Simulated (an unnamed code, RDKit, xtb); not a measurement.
**C2H10Ge2O: ranking a sample of isomers**

A sample of isomers of C2H10Ge2O is drawn. Aim: find which of them has the lowest free energy at 298.15 K, then its properties. The sample is small against all isomers, and the most stable one of this formula need not be in it.

Plan: many cheap relaxations first (GFN2-xTB), then density-functional screening, relaxation at B3LYP-D3(BJ)/def2-SVP, vibrations (at GFN2-xTB) and a final energy. The numbers are computed, not measured.

### Step 1. Possible bonding patterns

Isomers were taken from a list of plausible structures; this is a sample, not all of them. That gives 8 candidates.

```tsv
label	SMILES	spin
c032	CC[O][GeH2][GeH3]	singlet
c322	CO[CH2][GeH2][GeH3]	singlet
c326	C[O][Ge@H]([CH3])[GeH3]	singlet
c781	C[O][GeH2][CH2][GeH3]	singlet
c854	CO[CH]([GeH3])[GeH3]	singlet
c866	[CH3][GeH2][CH2][O][GeH3]	singlet
c875	C[CH2][GeH2][O][GeH3]	singlet
c927	[CH3][GeH]([CH3])[O][GeH3]	singlet
```

Candidates are built by distance geometry, with a force field where one applies, in up to four conformers (letters a to d).

### Step 2. Search with GFN2-xTB

All 24 starts are relaxed the same way. One of them, c781c (taken from a list of plausible isomers, embedded by distance geometry and UFF), in full:

The input, start.xyz:

```xyz
15
c781c
C     -1.363068     3.482915    -0.740598
C      0.237284    -0.425292    -0.284094
Ge    -0.964434     1.057669     0.027174
Ge     2.083862     0.129232     0.011734
O     -0.564061     2.381181    -1.125947
H     -1.142992     4.361298    -1.479600
H     -1.144358     3.898746     0.259826
H     -2.417459     3.287580    -0.899141
H     -0.739995     1.585655     1.512064
H     -2.457262     0.660514    -0.138708
H     -0.045033    -1.247599     0.425131
H      0.070111    -0.733625    -1.324260
H      2.404473     1.269812    -0.943323
H      2.976926    -1.100251    -0.248719
H      2.254086     0.604528     1.481748
```

The run is started by

```sh
xtb start.xyz --gfn 2 --opt
```

The program printed, shortened:

```text
* xtb version 6.7.1
[...]
          :  # basis functions                  42          :
[...]
          :  # electrons                        32          :
[...]
          :  Hamiltonian                  GFN2-xTB          :
[...]
          :  net charge                          0          :
          :  unpaired electrons                  0          :
[...]
   *** convergence criteria satisfied after 13 iterations ***
[...]
   *** GEOMETRY OPTIMIZATION CONVERGED AFTER 46 ITERATIONS ***
[...]
   *** convergence criteria satisfied after 3 iterations ***
[...]
         ::                     SUMMARY                     ::
         :::::::::::::::::::::::::::::::::::::::::::::::::::::
         :: total energy             -17.287532097130 Eh    ::
         :: gradient norm              0.000433965146 Eh/a0 ::
         :: HOMO-LUMO gap              6.975749761970 eV    ::
         ::.................................................::
         :: SCC energy               -17.426557089850 Eh    ::
         :: -> isotropic ES            0.015285880895 Eh    ::
         :: -> anisotropic ES          0.001469482651 Eh    ::
         :: -> anisotropic XC          0.004730535199 Eh    ::
         :: -> dispersion             -0.009626474235 Eh    ::
         :: repulsion energy           0.139024992721 Eh    ::
         :: add. restraining           0.000000000000 Eh    ::
         :: total charge              -0.000000000000 e     ::
         :::::::::::::::::::::::::::::::::::::::::::::::::::::
[...]
        16        2.0000           -0.4123587             -11.2209 (HOMO)
        17                         -0.1560046              -4.2451 (LUMO)
[...]
     #   Z          covCN         q      C6AA      α(0)
     1   6          3.670     0.052    19.939     6.401
     2   6          3.624    -0.132    23.538     6.992
     3  32          3.717     0.235   166.961    23.198
     4  32          3.843     0.113   169.372    23.356
     5   8          1.633    -0.355    20.007     6.038
     6   1          0.924     0.047     2.362     2.404
     7   1          0.924     0.030     2.589     2.516
     8   1          0.924     0.028     2.610     2.527
     9   1          0.933    -0.026     3.556     2.949
    10   1          0.933    -0.027     3.574     2.956
    11   1          0.925     0.042     2.427     2.436
    12   1          0.925     0.043     2.410     2.428
    13   1          0.940    -0.002     3.097     2.751
    14   1          0.936    -0.041     3.880     3.080
[...]
     #   Z sym  total        # sym  WBO       # sym  WBO       # sym  WBO
 ---------------------------------------------------------------------------
     1   6      3.955 --     5      0.989     7      0.983     8      0.982
                             6      0.981
     2   6      3.984 --    11      0.955    12      0.955     3      0.895
                             4      0.867
     3  32      3.640 --     5      1.071     2      0.895     9      0.815
                            10      0.814
     4  32      3.527 --     2      0.867    15      0.863    13      0.862
                            14      0.856
     5   8      2.275 --     3      1.071     1      0.989
     6   1      0.998 --     1      0.981
     7   1      0.999 --     1      0.983
     8   1      0.999 --     1      0.982
     9   1      0.998 --     3      0.815
[...]
molecular dipole:
                 x           y           z       tot (Debye)
 q only:       -0.250      -0.041       0.056
   full:       -0.695      -0.002       0.119       1.793
molecular quadrupole (traceless):
[...]
          | TOTAL ENERGY              -17.287532097130 Eh   |
          | GRADIENT NORM               0.000433965146 Eh/α |
          | HOMO-LUMO GAP               6.975749761970 eV   |
           -------------------------------------------------
[...]
```

### Step 3. Distinct minima at GFN2-xTB

24 of the 24 relaxations converged. 24 distinct structures remain, the lowest 22 here:

```tsv
label	start	SMILES after	spin	energy (kcal/mol)
c875d	drawn	C[CH2][GeH2][O][GeH3]	singlet	0.0
c927b	drawn	[CH3][GeH]([CH3])[O][GeH3]	singlet	0.4
c875a	drawn	C[CH2][GeH2][O][GeH3]	singlet	0.6
c875c	drawn	C[CH2][GeH2][O][GeH3]	singlet	0.8
c927a	drawn	[CH3][GeH]([CH3])[O][GeH3]	singlet	1.2
c875b	drawn	C[CH2][GeH2][O][GeH3]	singlet	1.8
c032a	drawn	CC[O][GeH2][GeH3]	singlet	4.8
c032b	drawn	CC[O][GeH2][GeH3]	singlet	6.5
c326a	drawn	C[O][Ge@H]([CH3])[GeH3]	singlet	11.9
c326c	drawn	C[O][Ge@H]([CH3])[GeH3]	singlet	12.2
c326b	drawn	C[O][Ge@H]([CH3])[GeH3]	singlet	12.4
c866a	drawn	[CH3][GeH2][CH2][O][GeH3]	singlet	24.2
c866b	drawn	[CH3][GeH2][CH2][O][GeH3]	singlet	24.2
c781c	drawn	C[O][GeH2][CH2][GeH3]	singlet	24.3
c866c	drawn	[CH3][GeH2][CH2][O][GeH3]	singlet	24.4
c781b	drawn	C[O][GeH2][CH2][GeH3]	singlet	24.8
c866d	drawn	[CH3][GeH2][CH2][O][GeH3]	singlet	25.1
c781a	drawn	C[O][GeH2][CH2][GeH3]	singlet	25.4
c781d	drawn	C[O][GeH2][CH2][GeH3]	singlet	26.1
c322b	drawn	CO[CH2][GeH2][GeH3]	singlet	30.7
c322a	drawn	CO[CH2][GeH2][GeH3]	singlet	30.7
c322d	drawn	CO[CH2][GeH2][GeH3]	singlet	30.9
```

### Step 4. Second filter: single points

A choice of the minima (the low ones first, few conformers of a pattern, up to a cap) and the lowest that fell apart get a single point at r2SCAN-D4/def2-SVP on the tight-binding geometry, and one at HF/STO-3G for comparison. The lowest singlets are also tried as triplets at the same geometry (label ending in t). Within 30 kcal/mol but not screened, among others: c875c, c875b, c326b, c866c, c866d, c781a, c781d. The first, c875d:

The input, input.yaml:

```yaml
crystal:
  periodic: [false, false, false]
  atoms:
    - {symbol: C, position_ang: [-0.221992, 2.298469, -0.398064]}
    - {symbol: C, position_ang: [0.174287, 1.769426, -1.769970]}
    - {symbol: Ge, position_ang: [-0.538393, -0.050530, -2.121263]}
    - {symbol: Ge, position_ang: [0.711007, -1.318202, 0.676046]}
    - {symbol: O, position_ang: [0.077252, -1.188991, -0.932663]}
    - {symbol: H, position_ang: [-1.306355, 2.343801, -0.302107]}
    - {symbol: H, position_ang: [0.179993, 3.297404, -0.234989]}
    - {symbol: H, position_ang: [0.161566, 1.643633, 0.387606]}
    - {symbol: H, position_ang: [-0.191890, 2.441591, -2.547560]}
    - {symbol: H, position_ang: [1.262800, 1.736540, -1.858284]}
    - {symbol: H, position_ang: [-0.078071, -0.675677, -3.416906]}
    - {symbol: H, position_ang: [-2.044024, -0.154080, -2.007829]}
    - {symbol: H, position_ang: [0.915981, -2.789171, 0.844088]}
    - {symbol: H, position_ang: [-0.286673, -0.761216, 1.655348]}
    - {symbol: H, position_ang: [2.001017, -0.547431, 0.750993]}
basis:
  gaussian:
    orbitals: def2-SVP
hamiltonian:
  xc: {name: r2SCAN}
  dispersion: d4
scf:
  lower_state_search: "off"
```

The run is started by

```sh
dft run input.yaml --threads 4 --pin off --max-ram 7830MiB --events-out events.jsonl --progress --plain --runs-dir runs
```

The program printed, shortened:

```text
Warning: RAYON_NUM_THREADS=4 ignored (pool sized by the plan → 4); use --threads N
Functional definition: r2SCAN
  name "r2SCAN"
[...]
1741 factors; their error is unknown
[...]
mean field -117301.15242105 eV, -4310.7378418969 hartree, gradient 5.8e-6 eV, S^2 0.000000; 0 other end points of the search recorded, 0 dependent functions left out
reference -117301.15243391 eV, -4310.7378423695 hartree; 47, 47 occupied and 109, 109 virtual orbitals, 1741 factors
Total energy: -117301.24136196 eV, -4310.7411104151 hartree
Checks for a lower state left out: stability, starts, cluster_reference, orbital_swaps, neighbouring_geometries, increment
```

Run time: 2.4 s. Hardware: 4 threads of Arm Neoverse V1, shared host; peak memory 0.23 GiB.

Relative energies in kcal/mol, each column from its lowest structure that stays in one piece:

```tsv
label	SMILES	spin	GFN2-xTB	HF/STO-3G	r2SCAN-D4/def2-SVP
c927b	[CH3][GeH]([CH3])[O][GeH3]	singlet	0.4	0.0	0.0
c927a	[CH3][GeH]([CH3])[O][GeH3]	singlet	1.2	1.6	0.0
c875a	C[CH2][GeH2][O][GeH3]	singlet	0.6	11.4	9.9
c875d	C[CH2][GeH2][O][GeH3]	singlet	0.0	12.3	10.2
c326a	C[O][Ge@H]([CH3])[GeH3]	singlet	11.9	7.4	18.0
c326c	C[O][Ge@H]([CH3])[GeH3]	singlet	12.2	6.9	18.8
c032b	CC[O][GeH2][GeH3]	singlet	6.5	11.7	22.4
c032a	CC[O][GeH2][GeH3]	singlet	4.8	12.0	22.4
c781c	C[O][GeH2][CH2][GeH3]	singlet	24.3	19.1	28.2
c781b	C[O][GeH2][CH2][GeH3]	singlet	24.8	19.6	29.9
c866a	[CH3][GeH2][CH2][O][GeH3]	singlet	24.2	19.3	32.5
c866b	[CH3][GeH2][CH2][O][GeH3]	singlet	24.2	22.2	33.9
c927bt	[CH3][GeH]([CH3])[O][GeH3]	triplet	–	–	143.6
c875at	C[CH2][GeH2][O][GeH3]	triplet	–	–	149.4
```


### Step 5. Relaxing the best candidates

3 candidates are relaxed at B3LYP-D3(BJ)/def2-SVP (chosen among the lowest in one piece, one conformer a pattern). The first, c927b:

The input, input.yaml:

```yaml
crystal:
  periodic: [false, false, false]
  atoms:
    - {symbol: C, position_ang: [0.586737, -0.192830, -2.025856]}
    - {symbol: C, position_ang: [2.470895, 1.969585, -0.362354]}
    - {symbol: Ge, position_ang: [2.110715, 0.074569, -0.795354]}
    - {symbol: Ge, position_ang: [0.575155, -0.740575, 1.991447]}
    - {symbol: O, position_ang: [1.744133, -0.773153, 0.722872]}
    - {symbol: H, position_ang: [0.370831, -1.251317, -2.144428]}
    - {symbol: H, position_ang: [0.805579, 0.227317, -3.003450]}
    - {symbol: H, position_ang: [-0.301157, 0.297121, -1.631146]}
    - {symbol: H, position_ang: [3.351700, -0.691310, -1.206020]}
    - {symbol: H, position_ang: [2.788395, 2.511273, -1.248780]}
    - {symbol: H, position_ang: [1.569728, 2.440724, 0.025172]}
    - {symbol: H, position_ang: [3.250563, 2.049544, 0.390491]}
    - {symbol: H, position_ang: [-0.792606, -1.010283, 1.426235]}
    - {symbol: H, position_ang: [0.594950, 0.605230, 2.662812]}
    - {symbol: H, position_ang: [1.027722, -1.829409, 2.909048]}
basis:
  gaussian:
    orbitals: def2-SVP
scf:
  lower_state_search: "off"
hamiltonian:
  xc: {name: B3LYP}
  dispersion: d3bj
relax:
  f_tol: 0.006
```

The run is started by

```sh
dft run input.yaml --threads 4 --pin off --max-ram 7830MiB --events-out events.jsonl --progress --plain --runs-dir runs
```

The program printed, shortened:

```text
Warning: RAYON_NUM_THREADS=4 ignored (pool sized by the plan → 4); use --threads N
[...]
Functional definition: B3LYP
  name "B3LYP"
[...]
1691 factors; integrals over basis functions are off by at most 3.6e-4 eV
[...]
mean field -117306.92952392 eV, -4310.9501465115 hartree, gradient 9.2e-6 eV, S^2 0.000000; 0 other end points of the search recorded, 0 dependent functions left out
[...]
reference -117306.92983964 eV, -4310.9501581137 hartree; 47, 47 occupied and 109, 109 virtual orbitals, 1691 factors
relax step   1: F+E_penalty+E_count = -117307.49948058 eV  Δ(F+E_penalty+E_count) = +0.000e0 eV  max|allowed force component| = 8.058e-1 eV/Å  Δτ_max = 0.0000 Å  (14 SCF iters, accepted)
[...]
relax step   6: F+E_penalty+E_count = -117307.67210389 eV  Δ(F+E_penalty+E_count) = -9.211e-4 eV  max|allowed force component| = 8.578e-3 eV/Å  Δτ_max = 0.0128 Å  (20 SCF iters, accepted)
[...]
Atom 6 at     0.779591     0.299944    -2.937653 Å, force    -0.000049     0.000073     0.000092 eV/Å
Atom 7 at    -0.294566     0.257154    -1.510527 Å, force     0.001455    -0.000747    -0.001460 eV/Å
Atom 8 at     3.422160    -0.609733    -1.391611 Å, force    -0.001448     0.001073     0.000260 eV/Å
Atom 9 at     2.692250     2.497118    -1.248846 Å, force    -0.000073     0.000043     0.000051 eV/Å
Atom 10 at     1.532575     2.352597     0.102733 Å, force     0.001839    -0.000249    -0.001138 eV/Å
Atom 11 at     3.267540     2.022264     0.376739 Å, force     0.000385     0.000146     0.000307 eV/Å
Atom 12 at    -0.799121    -0.957224     1.301210 Å, force     0.000229     0.000421     0.000206 eV/Å
Atom 13 at     0.624156     0.701433     2.567900 Å, force    -0.000302    -0.000262    -0.000484 eV/Å
Atom 14 at     0.875424    -1.784470     3.021867 Å, force    -0.000477     0.000537    -0.000141 eV/Å
Dipole moment:    -0.175243     0.259234    -0.140179 e Å
Checks for a lower state left out: stability, starts, cluster_reference, orbital_swaps, neighbouring_geometries, increment
```

Run time: 23 s. Hardware: 4 threads of Arm Neoverse V1, shared host; peak memory 0.47 GiB.

Energy change by step (eV): 0.0000, -0.1456, -0.1596, -0.1693, -0.1717, -0.1726, -0.1727.

After the run. Bond lengths: C1–Ge3 1.961 Å, C2–Ge3 1.961 Å, Ge3–O5 1.796 Å, Ge4–O5 1.778 Å, C1–H6 1.100 Å, C1–H7 1.101 Å, C1–H8 1.101 Å, Ge3–H9 1.544 Å, C2–H10 1.101 Å, C2–H11 1.101 Å, C2–H12 1.100 Å, Ge4–H13 1.548 Å, Ge4–H14 1.548 Å, Ge4–H15 1.539 Å. Some angles: C1–Ge3–C2 111.4°, C1–Ge3–O5 108.7°, C2–Ge3–O5 108.7°, Ge3–O5–Ge4 130.6°, C1–Ge3–H9 111.7°, C2–Ge3–H9 111.7°, O5–Ge3–H9 104.3°, Ge3–C1–H6 110.4°, Ge3–C1–H7 110.4°, Ge3–C1–H8 110.3°.

### Step 6. After refinement

```tsv
label	spin	r2SCAN-D4/def2-SVP (kcal/mol)	B3LYP-D3(BJ)/def2-SVP, relaxed (kcal/mol)	time
c927b	singlet	0.0	0.0	23 s
c875a	singlet	9.9	8.7	41 s
c326a	singlet	18.0	17.8	65 s
```

c927b: Bond lengths: C1–Ge3 1.961 Å, C2–Ge3 1.961 Å, Ge3–O5 1.796 Å, Ge4–O5 1.778 Å, C1–H6 1.100 Å, C1–H7 1.101 Å, C1–H8 1.101 Å, Ge3–H9 1.544 Å, C2–H10 1.101 Å, C2–H11 1.101 Å, C2–H12 1.100 Å, Ge4–H13 1.548 Å, Ge4–H14 1.548 Å, Ge4–H15 1.539 Å. Some angles: C1–Ge3–C2 111.4°, C1–Ge3–O5 108.7°, C2–Ge3–O5 108.7°, Ge3–O5–Ge4 130.6°, C1–Ge3–H9 111.7°, C2–Ge3–H9 111.7°, O5–Ge3–H9 104.3°, Ge3–C1–H6 110.4°, Ge3–C1–H7 110.4°, Ge3–C1–H8 110.3°.

c875a: Bond lengths: C1–C2 1.531 Å, C2–Ge3 1.967 Å, Ge3–O5 1.794 Å, Ge4–O5 1.782 Å, C1–H6 1.101 Å, C1–H7 1.102 Å, C1–H8 1.102 Å, C2–H9 1.104 Å, C2–H10 1.103 Å, Ge3–H11 1.550 Å, Ge3–H12 1.543 Å, Ge4–H13 1.547 Å, Ge4–H14 1.539 Å, Ge4–H15 1.547 Å. Some angles: C1–C2–Ge3 113.0°, C2–Ge3–O5 108.6°, Ge3–O5–Ge4 129.5°, C1–C2–H9 111.3°, C1–C2–H10 110.9°, Ge3–C2–H9 107.6°, Ge3–C2–H10 107.4°, C2–C1–H6 111.2°, C2–C1–H7 111.6°, C2–C1–H8 111.5°.

c326a: Bond lengths: C2–Ge3 1.954 Å, Ge3–Ge4 2.449 Å, C1–O5 1.405 Å, Ge3–O5 1.801 Å, C1–H6 1.103 Å, C1–H7 1.109 Å, C1–H8 1.109 Å, Ge3–H9 1.555 Å, C2–H10 1.099 Å, C2–H11 1.100 Å, C2–H12 1.100 Å, Ge4–H13 1.544 Å, Ge4–H14 1.544 Å, Ge4–H15 1.546 Å. Some angles: C2–Ge3–Ge4 113.0°, C2–Ge3–O5 104.0°, Ge4–Ge3–O5 109.1°, C1–O5–Ge3 120.7°, C2–Ge3–H9 111.9°, Ge4–Ge3–H9 110.7°, O5–Ge3–H9 107.8°, Ge3–C2–H10 109.8°, Ge3–C2–H11 110.5°, Ge3–C2–H12 109.5°.

### Step 7. Vibrations and thermal terms

The lowest few in one piece go on as finalists. In this search the thermal terms come from GFN2-xTB at its own nearest minimum. The first, c927b:

The input, start.xyz:

```xyz
15
c927b
C      0.600632    -0.191116    -1.968299
C      2.442155     1.922055    -0.343544
Ge     2.153466     0.034627    -0.791663
Ge     0.585522    -0.717764     1.950698
O      1.864875    -0.880984     0.726722
H      0.406679    -1.259414    -2.145036
H      0.779591     0.299944    -2.937653
H     -0.294566     0.257154    -1.510527
H      3.422160    -0.609733    -1.391611
H      2.692250     2.497118    -1.248846
H      1.532575     2.352597     0.102733
H      3.267540     2.022264     0.376739
H     -0.799121    -0.957224     1.301210
H      0.624156     0.701433     2.567900
H      0.875424    -1.784470     3.021867
```

The run is started by

```sh
xtb start.xyz --gfn 2 --ohess tight
```

The program printed, shortened:

```text
* xtb version 6.7.1
[...]
          :  # basis functions                  42          :
[...]
          :  # electrons                        32          :
[...]
          :  Hamiltonian                  GFN2-xTB          :
[...]
          :  net charge                          0          :
          :  unpaired electrons                  0          :
[...]
   *** convergence criteria satisfied after 12 iterations ***
[...]
   *** GEOMETRY OPTIMIZATION CONVERGED AFTER 15 ITERATIONS ***
[...]
   *** convergence criteria satisfied after 3 iterations ***
[...]
         ::                     SUMMARY                     ::
         :::::::::::::::::::::::::::::::::::::::::::::::::::::
         :: total energy             -17.325522907173 Eh    ::
         :: gradient norm              0.000174885187 Eh/a0 ::
         :: HOMO-LUMO gap              7.356513719102 eV    ::
         ::.................................................::
         :: SCC energy               -17.475312796382 Eh    ::
         :: -> isotropic ES            0.021467356371 Eh    ::
         :: -> anisotropic ES         -0.001423846580 Eh    ::
         :: -> anisotropic XC          0.006117834463 Eh    ::
         :: -> dispersion             -0.009252554748 Eh    ::
         :: repulsion energy           0.149789889209 Eh    ::
         :: add. restraining           0.000000000000 Eh    ::
         :: total charge               0.000000000000 e     ::
         :::::::::::::::::::::::::::::::::::::::::::::::::::::
[...]
        16        2.0000           -0.4059281             -11.0459 (HOMO)
        17                         -0.1355814              -3.6894 (LUMO)
[...]
molecular dipole:
                 x           y           z       tot (Debye)
 q only:       -0.224       0.543      -0.453
   full:       -0.336       0.703      -0.533       2.399
molecular quadrupole (traceless):
[...]
          | TOTAL ENERGY              -17.325522907224 Eh   |
          | TOTAL ENTHALPY            -17.210614681780 Eh   |
          | TOTAL FREE ENERGY         -17.259707040686 Eh   |
          | GRADIENT NORM               0.000174861522 Eh/α |
[...]
```

### Step 8. Thermal terms of the finalists

As xtb prints them, at 298.15 K, with its own treatment of low modes:

```tsv
label	SMILES	spin	lowest mode (cm⁻¹)	zero-point (kcal/mol)	G − E (kcal/mol)
c927b	[CH3][GeH]([CH3])[O][GeH3]	singlet	15	64.8	41.3
c875a	C[CH2][GeH2][O][GeH3]	singlet	46	64.8	42.2
c326a	C[O][Ge@H]([CH3])[GeH3]	singlet	49	65.4	41.7
```

### Step 9. Energies at the top level

Single points at CCSD(T)/def2-SVP + MP2/def2-TZVPP - MP2/def2-SVP on the refined geometries decide the order.

c927b, CCSD(T)/def2-SVP:

The input, input.yaml:

```yaml
crystal:
  periodic: [false, false, false]
  atoms:
    - {symbol: C, position_ang: [0.600632, -0.191116, -1.968299]}
    - {symbol: C, position_ang: [2.442155, 1.922055, -0.343544]}
    - {symbol: Ge, position_ang: [2.153466, 0.034627, -0.791663]}
    - {symbol: Ge, position_ang: [0.585522, -0.717764, 1.950698]}
    - {symbol: O, position_ang: [1.864875, -0.880984, 0.726722]}
    - {symbol: H, position_ang: [0.406679, -1.259414, -2.145036]}
    - {symbol: H, position_ang: [0.779591, 0.299944, -2.937653]}
    - {symbol: H, position_ang: [-0.294566, 0.257154, -1.510527]}
    - {symbol: H, position_ang: [3.422160, -0.609733, -1.391611]}
    - {symbol: H, position_ang: [2.692250, 2.497118, -1.248846]}
    - {symbol: H, position_ang: [1.532575, 2.352597, 0.102733]}
    - {symbol: H, position_ang: [3.267540, 2.022264, 0.376739]}
    - {symbol: H, position_ang: [-0.799121, -0.957224, 1.301210]}
    - {symbol: H, position_ang: [0.624156, 0.701433, 2.567900]}
    - {symbol: H, position_ang: [0.875424, -1.784470, 3.021867]}
basis:
  gaussian: {orbitals: def2-SVP}
correlation: {method: ccsd_t, frozen_orbitals: {O: 1, C: 1, H: 0, Ge: 9}}
```

The run is started by

```sh
dft run input.yaml --threads 4 --pin off --max-ram 7830MiB --events-out events.jsonl --progress --plain --runs-dir runs
```

The program printed, shortened:

```text
Warning: RAYON_NUM_THREADS=4 ignored (pool sized by the plan → 4); use --threads N
Functional definition: HF
  name "HF"
[...]
1570 factors; integrals over basis functions are off by at most 1.3e-3 eV
[...]
mean field -117187.43114994 eV, -4306.5586622664 hartree, gradient 7.7e-6 eV, S^2 0.000000; 0 other end points of the search recorded, 0 dependent functions left out
21 core orbitals not correlated: weight in the atoms' cores, before any rotation towards them, 1.000 or more for the frozen orbitals, at most 0.000 for the correlated occupied ones
reference -117187.43114994 eV, -4306.5586622664 hartree; 26, 26 occupied and 109, 109 virtual orbitals, 1570 factors
second order -25.75996492 eV of doubles, -0.00000000 eV of singles
cycle   1  -25.98919361 eV  change   -2.3e-1 eV  update   1.2e-1
[...]
cycle   9  -26.95054856 eV  change   -1.2e-5 eV  update   2.7e-5
perturbative correction -0.75221767 eV, -0.0276434896 hartree
Total energy: -117215.13391617 eV, -4307.5767201480 hartree
```

It took 54 s on 4 threads of Arm Neoverse V1, shared host; peak memory 1.5 GiB.

(Continued in part 2 of 2.)
